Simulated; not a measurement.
# InSnBi4Te8: levels at named points, part 3 of 3

Aim: the gap, band edges and levels at named points of InSnBi4Te8.

DFT PBEsol, scalar-relativistic, plane waves, PAW. Earlier steps stand in the parts before.

**4. Relaxation repeated from the new cell**

Contents of input.yaml:

```yaml
crystal:
  lattice:
    - [-4.3650290759, 7.5629457825, 0.0004868874]
    - [-8.7738391857, -0.025276986, 0.0127013937]
    - [-2.2104916642, 1.2452537535, 13.698109697]
  atoms:
    - { symbol: In, position: [0.0, 0.5, 0.0] }
    - { symbol: In, position: [0.5, 0.5, 0.0] }
    - { symbol: Sn, position: [0.0, 0.0, 0.0] }
    - { symbol: Sn, position: [0.5, 0.0, 0.0] }
    - { symbol: Bi, position: [0.7131721615, 0.2134605172, 0.7207138925] }
    - { symbol: Bi, position: [0.2131721615, 0.2134605172, 0.7207138925] }
    - { symbol: Bi, position: [0.7135744776, 0.7138141559, 0.7181287725] }
    - { symbol: Bi, position: [0.2135744776, 0.7138141559, 0.7181287725] }
    - { symbol: Bi, position: [0.7864255224, 0.2861858441, 0.2818712275] }
    - { symbol: Bi, position: [0.2864255224, 0.2861858441, 0.2818712275] }
    - { symbol: Bi, position: [0.7868278385, 0.7865394828, 0.2792861075] }
    - { symbol: Bi, position: [0.2868278385, 0.7865394828, 0.2792861075] }
    - { symbol: Te, position: [0.5677283808, 0.0678305993, 0.5937003383] }
    - { symbol: Te, position: [0.0677283808, 0.0678305993, 0.5937003383] }
    - { symbol: Te, position: [0.5678422084, 0.5679732917, 0.5928212629] }
    - { symbol: Te, position: [0.0678422084, 0.5679732917, 0.5928212629] }
    - { symbol: Te, position: [0.6438989723, 0.1456638765, 0.1330156036] }
    - { symbol: Te, position: [0.1438989723, 0.1456638765, 0.1330156036] }
    - { symbol: Te, position: [0.6457061522, 0.6429227124, 0.1312238119] }
    - { symbol: Te, position: [0.1457061522, 0.6429227124, 0.1312238119] }
    - { symbol: Te, position: [0.8542938478, 0.3570772876, 0.8687761881] }
    - { symbol: Te, position: [0.3542938478, 0.3570772876, 0.8687761881] }
    - { symbol: Te, position: [0.8561010277, 0.8543361235, 0.8669843964] }
    - { symbol: Te, position: [0.3561010277, 0.8543361235, 0.8669843964] }
    - { symbol: Te, position: [0.9321577916, 0.4320267083, 0.4071787371] }
    - { symbol: Te, position: [0.4321577916, 0.4320267083, 0.4071787371] }
    - { symbol: Te, position: [0.9322716192, 0.9321694007, 0.4062996617] }
    - { symbol: Te, position: [0.4322716192, 0.9321694007, 0.4062996617] }
basis:
  ecutwfc: 420
kpoints:
  mp_grid: { grid: [6, 6, 4] }
hamiltonian:
  xc: pbesol
scf:
  occupations: { method: gaussian, width: 0.1 }
output:
  forces: true
  stress: true
  eigenvalues: true
  write_density: true
  write_potential: true
  elf: true
  volumetric_format: npy
relax:
  adjacent_minimum: "off"
  f_tol: 0.005
  max_steps: 80
  cell: { stress_tol: 0.05 }
```

Launch:

```console
> dft run input.yaml --threads 8 --pin off --max-ram 22528MiB --backend cpu --events-out ev --progress --plain --runs-dir out
```

Standard output:

```text
Warning: RAYON_NUM_THREADS=8 ignored (pool sized by the plan → 8); use --threads N
[... 9 set-up lines as earlier in the session ...]
Crystal: 28 atoms, lattice volume = 910.315 Å³
Basis set: ecut = 420 eV, 17845 PW (Γ), exchange–correlation on 120×120×192 points (8 copies of the dense FFT grid, shifted against one another)
Bands: 258, of which v1, the nominal top of the filled ones, is band 215 counted from 1 (214 counted from 0)
[... 1 set-up line as earlier in the session ...]
Space group: P-1 (ITA 2), of the structure as read, at distance tolerance 9.7e-5 Å
k-points: 76 of 144
[... 16 set-up lines as earlier in the session ...]
SCF iter   1: F=—  HF=-231317.077277 eV  |F-HF|=—  |Δ(HF+E_count)|=         —  Δρ=2.43e-3  dr2=9.42e-2  ethr=1.77e-3  ⟨swp⟩=6.1  Hψ=76602  notcnv=0  defer=654
preconditioner: auto → LDOS  [metal: Δε(μ)=0.003 eV  Ē_g=9.355 eV  σ=0.100 eV  W_gap=0.01  n_scr=222 (ndim 8)  ℏωp=16.0 eV  f_vac=0.012  D(μ)=10.41/eV (n_scr^D=38)  β→1.0]
SCF iter   2: F=—  HF=-231317.040459 eV  |F-HF|=—  |Δ(HF+E_count)|=   3.68e-2  Δρ=1.28e-3  dr2=2.34e-2  ethr=2.19e-5  ⟨swp⟩=2.7  Hψ=37170  notcnv=0  defer=802
preconditioner: auto → Kerker (q_TF=auto, 2.408 Å⁻¹)  [metal: Δε(μ)=0.002 eV  Ē_g=9.387 eV  σ=0.100 eV  W_gap=0.01  n_scr=222 (ndim 8)  ℏωp=16.0 eV  f_vac=0.009  D(μ)=10.60/eV (n_scr^D=42)  β→0.5]
SCF iter   3: F=—  HF=-231317.031382 eV  |F-HF|=—  |Δ(HF+E_count)|=   9.08e-3  Δρ=3.70e-4  dr2=1.99e-3  ethr=5.43e-6  ⟨swp⟩=2.6  Hψ=32264  notcnv=0  defer=802
SCF iter   4: F=—  HF=-231317.031399 eV  |F-HF|=—  |Δ(HF+E_count)|=   1.70e-5  Δρ=1.10e-4  dr2=1.77e-4  ethr=4.62e-7  ⟨swp⟩=2.0  Hψ=27294  notcnv=0  defer=802
SCF iter   5: F=—  HF=-231317.031381 eV  |F-HF|=—  |Δ(HF+E_count)|=   1.83e-5  Δρ=3.29e-5  dr2=3.65e-5  ethr=4.13e-8  ⟨swp⟩=2.0  Hψ=27264  notcnv=0  defer=802
SCF iter   6: F=—  HF=-231317.031764 eV  |F-HF|=—  |Δ(HF+E_count)|=   3.83e-4  Δρ=1.17e-5  dr2=6.33e-6  ethr=8.50e-9  ⟨swp⟩=2.0  Hψ=20872  notcnv=0  defer=802
SCF iter   7: F=—  HF=-231317.031764 eV  |F-HF|=—  |Δ(HF+E_count)|=   1.34e-7  Δρ=4.64e-6  dr2=1.34e-6  ethr=1.47e-9  ⟨swp⟩=2.0  Hψ=21820  notcnv=0  defer=800
SCF iter   8: F=—  HF=-231317.031764 eV  |F-HF|=—  |Δ(HF+E_count)|=   3.69e-8  Δρ=1.86e-6  dr2=2.31e-7  ethr=3.12e-10  ⟨swp⟩=2.0  Hψ=24228  notcnv=0  defer=800
SCF iter   9: F=-231317.031764 eV  HF=-231317.031764 eV  |F-HF|=3.99e-8  |Δ(HF+E_count)|=   1.36e-8  Δρ=1.07e-6  dr2=5.05e-8  ethr=2.33e-11  ⟨swp⟩=17.4  Hψ=168277  notcnv=0
SCF 1 converged in 9 iterations: F = -231317.031764 eV  dr2 = 5.05e-8
relax step   1: F+E_penalty+E_count = -231317.03176374 eV  Δ(F+E_penalty+E_count) = +0.000e0 eV  max|allowed force component| = 8.884e-4 eV/Å  Δτ_max = 0.0000 Å  P = -0.003 GPa  Ω = 910.315 Å³  (9 SCF iters, dr2 threshold 1.00e-7 eV, accepted)
Initial density: handed on by an earlier stage of this run
Initial wavefunctions: pseudopotential atomic-orbital guess (no wavefunctions were taken with the density)
iter 1 solved again at ethr=1.78e-7 eV; its pass at ethr=3.10e-3 eV (dr2=7.66e-4 eV) is discarded
SCF iter   1: F=—  HF=-231317.031383 eV  |F-HF|=—  |Δ(HF+E_count)|=         —  Δρ=1.18e-6  dr2=4.57e-8  ethr=1.78e-7  ⟨swp⟩=4.3  Hψ=134794  notcnv=0
eigensolver tolerance schedule: the retry pair's looser diagonalisation over-reported the residual by 16771.84 of it (diagonalisation noise at 26.62 of the residual, at the tolerance the schedule requests for it); recorded, not acted on — ethr = c·dr2/N_el stays at c = 1.0e-1
preconditioner: auto → Kerker (q_TF=auto, 2.408 Å⁻¹)  [metal: Δε(μ)=0.002 eV  Ē_g=9.373 eV  σ=0.100 eV  W_gap=0.01  n_scr=222 (ndim 8)  ℏωp=16.0 eV  f_vac=0.009  D(μ)=10.56/eV (n_scr^D=38)]
SCF iter   2: F=—  HF=-231317.031764 eV  |F-HF|=—  |Δ(HF+E_count)|=   3.81e-4  Δρ=1.11e-6  dr2=4.03e-8  ethr=1.06e-11  ⟨swp⟩=4.1  Hψ=58243  notcnv=0
SCF iter   3: F=—  HF=-231317.031764 eV  |F-HF|=—  |Δ(HF+E_count)|=   3.32e-9  Δρ=7.11e-7  dr2=2.64e-8  ethr=9.37e-12  ⟨swp⟩=1.0  Hψ=19608  notcnv=0
SCF iter   4: F=—  HF=-231317.031764 eV  |F-HF|=—  |Δ(HF+E_count)|=  8.73e-11  Δρ=5.53e-7  dr2=4.53e-9  ethr=6.15e-12  ⟨swp⟩=2.0  Hψ=35955  notcnv=0
SCF iter   5: F=—  HF=-231317.031764 eV  |F-HF|=—  |Δ(HF+E_count)|=  7.28e-10  Δρ=4.72e-7  dr2=1.60e-9  ethr=1.05e-12  ⟨swp⟩=1.0  Hψ=19608  notcnv=0
SCF iter   6: F=—  HF=-231317.031764 eV  |F-HF|=—  |Δ(HF+E_count)|=  7.57e-10  Δρ=1.74e-7  dr2=2.84e-10  ethr=1.00e-12  ⟨swp⟩=2.0  Hψ=35958  notcnv=0
SCF iter   7: F=-231317.031764 eV  HF=-231317.031764 eV  |F-HF|=2.91e-11  |Δ(HF+E_count)|=  1.75e-10  Δρ=1.93e-8  dr2=5.91e-12  ethr=1.00e-12  ⟨swp⟩=10.5  Hψ=112020  notcnv=0
SCF 2 converged in 7 iterations: F = -231317.031764 eV  dr2 = 5.91e-12
relax step   2: F+E_penalty+E_count = -231317.03176377 eV  Δ(F+E_penalty+E_count) = -3.647e-8 eV  max|allowed force component| = 8.579e-4 eV/Å  Δτ_max = 0.0000 Å  P = -0.003 GPa  Ω = 910.315 Å³  stress off target by 8.43e-3 GPa  SCF on the basis re-selected at this cell (its energy is not comparable with the rows above)  (7 SCF iters)
basis re-selected at this cell: Δ(F+E_penalty+E_count) = -3.647e-8 eV, ΔP = +0.000 GPa vs the last step (what re-selecting the basis moved, of the pressure what is left beyond the Pulay correction that the steps carried, after the strain that the cell walked since its last selection, with what the two solves' SCF thresholds leave and, on support functions, any second-order correction that the steps lacked; it is no measure of the basis error at this ecutwfc). This SCF's stress stands 8.43e-3 GPa from its target on what of the cell is left free (relax.cell.stress_tol is 5.00e-2 GPa) and its largest allowed force component is 8.58e-4 eV/Å (relax.f_tol is 5.00e-3 eV/Å): within both
SCF converged after 7 iterations
Free energy (F): -231317.031764 eV
Harris-Foulkes:  -231317.031764 eV  (|F-HF|=2.91e-11)
Internal energy: -231316.978983 eV  (E = F + TS)
E sigma→0 (E₀):  -231317.005374 eV
Entropy (-TS):   -0.052780 eV (-1.885 meV/atom)
Fermi energy:    9.438090 eV
--- Per-component energies (eV) ---
  E_band       = -5216.363810
  E_kinetic    = 6165.422139
  E_local      = -36288.914751  (includes V_loc(G=0)·N_el)
  E_nonlocal   = 253.336121
  E_hartree    = 18777.560192
  E_xc         = -4369.223658
  E_vxc        = -3221.365327  (∫ρ·V_xc dr)
  E_paw        = -173717.577692  (= ΣΔE_a)
  E_vpaw       = -9679.955778  (= ΣTr[D̂ρ^β])
  E_aug_tail   = -0.006702  (compensation charges beyond the density's cutoff)
  E_ewald      = -42145.331177
  E_core_change = 7.756545  (= ΣΔE_core)
  E_smearing   = -0.052780  (= −TS)
  E_closure    = 0.000000  (closes the sum)
  Σ components = -231317.031764   (vs F -231317.031764, Δ=0.00e0)
--- Forces (eV/Å), atoms counted from 1 ---
  atom   1  In     0.00000000     0.00000000     0.00000000
  atom   2  In    -0.00000000     0.00000000     0.00000000
  atom   3  Sn     0.00000000     0.00000000     0.00000000
  atom   4  Sn     0.00000000    -0.00000000     0.00000000
  atom   5  Bi     0.00064517     0.00026621     0.00085735
  atom   6  Bi     0.00064517     0.00026621     0.00085735
  atom   7  Bi    -0.00033223    -0.00013691     0.00002007
  atom   8  Bi    -0.00033223    -0.00013691     0.00002007
  atom   9  Bi     0.00033223     0.00013691    -0.00002007
  atom  10  Bi     0.00033223     0.00013691    -0.00002007
  atom  11  Bi    -0.00064517    -0.00026621    -0.00085735
  atom  12  Bi    -0.00064517    -0.00026621    -0.00085735
  atom  13  Te     0.00013003     0.00014118    -0.00002850
  atom  14  Te     0.00013003     0.00014118    -0.00002850
  atom  15  Te    -0.00038184    -0.00025197    -0.00069783
  atom  16  Te    -0.00038184    -0.00025197    -0.00069783
  atom  17  Te     0.00040701     0.00025226     0.00073743
  atom  18  Te     0.00040701     0.00025226     0.00073743
  atom  19  Te     0.00011992     0.00006214    -0.00085787
  atom  20  Te     0.00011992     0.00006214    -0.00085787
  atom  21  Te    -0.00011992    -0.00006214     0.00085787
  atom  22  Te    -0.00011992    -0.00006214     0.00085787
  atom  23  Te    -0.00040701    -0.00025226    -0.00073743
  atom  24  Te    -0.00040701    -0.00025226    -0.00073743
  atom  25  Te     0.00038184     0.00025197     0.00069783
  atom  26  Te     0.00038184     0.00025197     0.00069783
  atom  27  Te    -0.00013003    -0.00014118     0.00002850
  atom  28  Te    -0.00013003    -0.00014118     0.00002850
  max |Σ_I F_I| component: 4.20e-19 eV/Å
--- Stress (GPa, compression-positive) ---
        0.000032       0.001157       0.000454
        0.001157      -0.001308       0.000116
        0.000454       0.000116      -0.008406
  P = ⅓ Tr σ = -0.0032 GPa (-0.032 kbar)
--- Band table (eV; the first three rows and the last of 76) ---
  k-point 0: bands = ["-27.3587", "-27.3558", "-27.3558", "-27.3557", "-27.3546", "-27.3546", "-27.3533", "-27.3514", "-27.3501", "-27.3498", "-27.3498", "-27.3497", "-27.3496", "-27.3485", "-27.3485", "-27.3485", "-27.3484", "-27.3458", "-27.3458", "-27.3454", "-27.3447", "-27.3446", "-27.3438", "-27.3438", "-27.3431", "-27.3430", "-27.3429", "-27.3427", "-27.3426", "-27.3424", "-27.3424", "-27.3421", "-27.3421", "-27.3420", "-27.3419", "-27.3414", "-27.3402", "-27.3394", "-27.3394", "-27.3393", "-27.2490", "-27.2488", "-27.2485", "-27.2484", "-27.2461", "-27.2460", "-27.2460", "-27.2459", "-27.2451", "-27.2449", "-27.2447", "-27.2447", "-27.2352", "-27.2351", "-27.2350", "-27.2348", "-27.2341", "-27.2339", "-27.2339", "-27.2339", "-27.2329", "-27.2327", "-27.2325", "-27.2325", "-27.2274", "-27.2274", "-27.2264", "-27.2264", "-27.2259", "-27.2259", "-27.2257", "-27.2256", "-27.2156", "-27.2155", "-27.2151", "-27.2151", "-27.2148", "-27.2148", "-27.2146", "-27.2145", "-13.7794", "-13.7794", "-13.7770", "-13.7769", "-13.7713", "-13.7713", "-13.7676", "-13.7676", "-13.7597", "-13.7596", "-13.7575", "-13.7575", "-13.7565", "-13.7565", "-13.7556", "-13.7555", "-13.7540", "-13.7540", "-13.7492", "-13.7492", "-13.7460", "-13.7459", "-13.7447", "-13.7447", "-13.7383", "-13.7383", "-13.7367", "-13.7367", "-13.7299", "-13.7299", "-13.7283", "-13.7283", "-13.7252", "-13.7251", "-13.7246", "-13.7246", "-13.7239", "-13.7239", "-13.7210", "-13.7210", "-12.0536", "-12.0519", "-12.0467", "-12.0442", "-12.0345", "-12.0320", "-12.0310", "-12.0308", "-12.0291", "-12.0263", "-5.0761", "-5.0541", "-5.0236", "-5.0023", "-4.9695", "-4.9646", "-4.9605", "-4.9578", "-4.9526", "-4.9441", "-3.9445", "-3.6610", "-2.5321", "-2.2746", "-2.2692", "-2.2438", "-2.2422", "-2.2420", "-2.2055", "-1.8116", "-1.7138", "-1.6938", "-1.6922", "-1.6888", "-1.6811", "-1.5475", "-0.9243", "-0.8989", "-0.8911", "-0.6465", "-0.6406", "-0.6312", "-0.1578", "0.9814", "2.1874", "2.5841", "3.5759", "4.0255", "4.0280", "4.1856", "4.3474", "4.5493", "5.2660", "5.2762", "5.5480", "5.7587", "5.7706", "5.9171", "5.9305", "5.9383", "5.9909", "6.0257", "6.0945", "6.1437", "6.1571", "6.2006", "6.4626", "6.7410", "6.7992", "6.9246", "6.9651", "7.0531", "7.4290", "7.4710", "7.5244", "7.5543", "7.5668", "7.5706", "7.6290", "7.6904", "7.8494", "7.8723", "7.8825", "7.8995", "8.0553", "8.0555", "8.1350", "8.1696", "8.2294", "8.2518", "8.3127", "8.6667", "8.7571", "9.1474", "9.1565", "9.2647", "9.9749", "10.1531", "10.2284", "10.2899", "10.4337", "10.4446", "10.4811", "10.5551", "10.5956", "10.8642", "10.9058", "10.9243", "11.2526", "11.2583", "11.2797", "11.2955", "11.3610", "11.4729", "11.5249", "11.7532", "12.0293", "12.1271", "12.1965", "12.3767", "12.3831", "12.3921", "12.4039", "12.5880", "12.6514", "12.6722", "13.0841", "13.4981", "13.5108", "13.6060", "14.0327", "14.2459", "14.2588", "14.2611", "14.2935", "14.4242", "14.5644", "14.6306"]
[... 3 lines left out ...]
--- Relaxed structure (1 steps of the walk, 1 accepted, 1 SCFs on fresh bases) ---
  F+E_penalty+E_count = -231317.03176377 eV   max|allowed force component| = 8.579e-4 eV/Å   (the final SCF, on the basis selected at the relaxed cell)
  cell:  # Å, volume = 910.3155 Å³
    - [-4.3650290759, 7.5629457825, 0.0004868874]
    - [-8.7738391857, -0.025276986, 0.0127013937]
    - [-2.2104916642, 1.2452537535, 13.698109697]
  atoms:
    - { symbol: In, position: [1.2197274440461925e-19, 0.5, 1.0842021724855044e-19] }
    - { symbol: In, position: [0.4999999999999999, 0.4999999999999999, 1.6263032587282567e-19] }
    - { symbol: Sn, position: [0.0, -0.0, 0.0] }
    - { symbol: Sn, position: [0.4999999999999999, -1.3364062325304724e-17, -3.3881317890172014e-21] }
    - { symbol: Bi, position: [0.7131721614999997, 0.21346051719999987, 0.7207138925000001] }
    - { symbol: Bi, position: [0.2131721615, 0.21346051719999987, 0.7207138925] }
    - { symbol: Bi, position: [0.7135744775999999, 0.7138141558999999, 0.7181287724999998] }
    - { symbol: Bi, position: [0.2135744775999999, 0.7138141558999999, 0.7181287725] }
    - { symbol: Bi, position: [0.7864255223999997, 0.28618584409999986, 0.2818712275] }
    - { symbol: Bi, position: [0.2864255223999999, 0.28618584409999986, 0.2818712275] }
    - { symbol: Bi, position: [0.7868278384999998, 0.7865394827999999, 0.2792861075] }
    - { symbol: Bi, position: [0.2868278385, 0.7865394827999999, 0.2792861075] }
    - { symbol: Te, position: [0.5677283808, 0.0678305992999999, 0.5937003383] }
    - { symbol: Te, position: [0.06772838079999999, 0.06783059930000004, 0.5937003382999999] }
    - { symbol: Te, position: [0.5678422083999999, 0.5679732916999999, 0.5928212629] }
    - { symbol: Te, position: [0.0678422084, 0.5679732916999999, 0.5928212628999999] }
    - { symbol: Te, position: [0.6438989722999999, 0.1456638765, 0.1330156036] }
    - { symbol: Te, position: [0.1438989723, 0.1456638765, 0.13301560359999998] }
    - { symbol: Te, position: [0.6457061521999999, 0.6429227123999997, 0.1312238119] }
    - { symbol: Te, position: [0.14570615219999994, 0.6429227124, 0.1312238119] }
    - { symbol: Te, position: [0.8542938477999998, 0.3570772875999999, 0.8687761881] }
    - { symbol: Te, position: [0.35429384779999984, 0.3570772875999999, 0.8687761881000001] }
    - { symbol: Te, position: [0.8561010276999997, 0.8543361234999999, 0.8669843964] }
    - { symbol: Te, position: [0.3561010276999999, 0.8543361234999998, 0.8669843964] }
    - { symbol: Te, position: [0.9321577915999997, 0.43202670829999984, 0.4071787371] }
    - { symbol: Te, position: [0.43215779159999984, 0.4320267082999999, 0.4071787371] }
    - { symbol: Te, position: [0.9322716191999998, 0.9321694006999999, 0.4062996617] }
    - { symbol: Te, position: [0.4322716191999999, 0.9321694006999999, 0.4062996617] }
```

Run time: 9.8 min. Hardware: 8 threads of Arm Neoverse V2, shared host; peak memory 15 GiB.

Step by step:

```
step  E - E(step 1) (eV/cell)  largest force component (eV/Å)  pressure (GPa)  volume (Å³)
   1                   0.0000                          0.0009            0.00       910.32
   2                   0.0000                          0.0009            0.00       910.32
```

Step 1 is the start. Step 2 repeats the geometry before it on a plane-wave basis chosen anew for that cell, so its energy need not be comparable with the rows above.

|  | before | after | change |
| --- | --- | --- | --- |
| a (Å) | 8.732 | 8.732 | 0.0 % |
| b (Å) | 8.774 | 8.774 | 0.0 % |
| c (Å) | 13.931 | 13.931 | 0.0 % |
| volume (Å³/atom) | 32.51 | 32.51 | 0.0 % |
| shortest distance (Å) | 3.051 | 3.051 | 0.0 % |
| space group (0.01 Å) | C2/m | C2/m | same |

The run keeps the 4 symmetry operations of the start, so it could not have lowered the symmetry.

Density in a lattice plane of the grid's cell (edges 8.73 and 8.77 Å, at 0.000 of the third edge), which holds In and Sn.

Ten even steps from '0' (0.06 e/Å³) to '9' (16.48 e/Å³):
```
441000000001441000000001
000000000000000000000000
000000000000000000000000
000000000000000000000000
000000000000000000000000
000000000000000000000000
000000000000000000000000
000000000000000000000000
310000000013310000000013
741000000014741000000014
331000000001331000000001
000000000000000000000000
000000000000000000000000
000000000000000000000000
000000000000000000000000
000000000000000000000000
000000000000000000000000
000000000000000000000000
410000000014410000000014
951000000015951000000015
```
Columns run along the first of these edges and rows up along the second, over one cell in 24 and 20 even steps from the bottom left corner. Atoms in the plane (fractional): In at (0.00, 0.50), In at (0.50, 0.50), Sn at (0.00, 0.00), Sn at (0.50, 1.00).

ELF in the same plane.

Ten even steps from '0' (0.00) to '9' (0.35):
```
115985324897115985324897
989996444589989996444589
899985455546899985455546
357653245532357653245532
224442224442224442224442
334554334555334554334555
655565556666655565556666
776544466777776544466777
167642346750167642346750
006753235760006753235760
105764324676105764324676
777766444567777766444567
666665556555666665556555
355543345543355543345543
224442224442224442224442
323554235675323554235675
864555458999864555458999
998544469998998544469998
179842358951179842358951
007973237970007973237970
```
Columns run along the first of these edges and rows up along the second, over one cell in 24 and 20 even steps from the bottom left corner. Atoms in the plane (fractional): In at (0.00, 0.50), In at (0.50, 0.50), Sn at (0.00, 0.00), Sn at (0.50, 1.00).

Both are smooth fields of the valence electrons: close to the nuclei they are not physical.

The highest ELF values outside the cores: 0.70 beside Te, off the lines to its neighbours, 1.3 Å from Te; 0.66 on the Te–Bi line, 1.3 Å from Te; 0.65 on the Te–In line, 1.3 Å from Te.

**5. The run at PBEsol**

input.yaml: that of step 4 with these lines changed.

```diff
@@ -38,2 +38,3 @@
   mp_grid: { grid: [6, 6, 4] }
+  band_path: { path: [[0.0, 0.0, 0.0], [-0.5, -0.5, -0.5]], npoints: 1 }
 hamiltonian:
@@ -42,2 +43,3 @@
   occupations: { method: gaussian, width: 0.1 }
+  n_extra_bands: 17
 output:
@@ -50,6 +52 @@
   volumetric_format: npy
-relax:
-  adjacent_minimum: "off"
-  f_tol: 0.005
-  max_steps: 80
-  cell: { stress_tol: 0.05 }
```

Launch:

```console
> dft run input.yaml --threads 8 --pin off --max-ram 22528MiB --backend cpu --events-out ev --progress --plain --runs-dir out
```

Standard output (excerpt; [...] marks lines left out):

```text
Warning: RAYON_NUM_THREADS=8 ignored (pool sized by the plan → 8); use --threads N
scf.n_extra_bands = 17 over 215 filled bands (N_el = 430.0): the run solves 232 bands
[...]
[... 4 set-up lines as earlier in the session ...]
[...]
  atom   5  Bi     0.00064844     0.00026813     0.00088212
  atom   6  Bi     0.00064844     0.00026813     0.00088212
  atom   7  Bi    -0.00033571    -0.00013891     0.00004430
  atom   8  Bi    -0.00033571    -0.00013891     0.00004430
[...]
--- Stress (GPa, compression-positive) ---
        0.000031       0.001155       0.000452
        0.001155      -0.001306       0.000115
        0.000452       0.000115      -0.008421
  P = ⅓ Tr σ = -0.0032 GPa (-0.032 kbar)
--- Band table (eV; the first three rows and the last of 76) ---
[...]
```

Run time: 4.8 min. Hardware: 8 threads of Arm Neoverse V2, shared host; peak memory 15 GiB.

Levels at named points, in eV from the top of the last band filled by count:

```tsv
point	band 213	band 214	band 215	band 216	band 217	band 218
Γ	-0.94	-0.55	-0.54	-0.44	0.27	0.45
top*	-0.50	-0.50	0.00	0.00	0.56	0.56
```

* Points where the relaxation's level has its edges, typed into the path; another level's edges can lie beside them.

**6. The ladder**

```tsv
level	k mesh	gap (eV)	least direct gap (eV)	top at	bottom at	CPU time (s)
PBEsol	6×6×4	0.00	0.00	(-0.50, -0.50, -0.50)	Γ	2300
```

Gaps are by band count over the mesh and the named points; a gap of 0 means that the bands overlap or touch.

**7. Results**

The summary covers parts 1 to 3. Changes of volume or cell count from the first structure of part 1.

| quantity | value |
| --- | --- |
| relaxed cell | a = 27.518 Å, b = 4.366 Å, c = 7.612 Å, α = 90.00°, β = 95.48°, γ = 90.00° |
| space group (0.01 Å) | C2/m (No. 12) |
| volume | 32.51 Å³/atom |
| formation energy (elements from runs with the same settings, not shown) | -0.23 eV/atom |
| gap, PBEsol | 0.00 eV |

What this shows: The relaxed volume is 8.0 % smaller than at the start. The shape changed too: the edges of the input's cell moved by -1.7, -1.3, -5.2 %. At PBEsol the bands touch or overlap. Spin-orbit coupling is left out for Bi, Te.
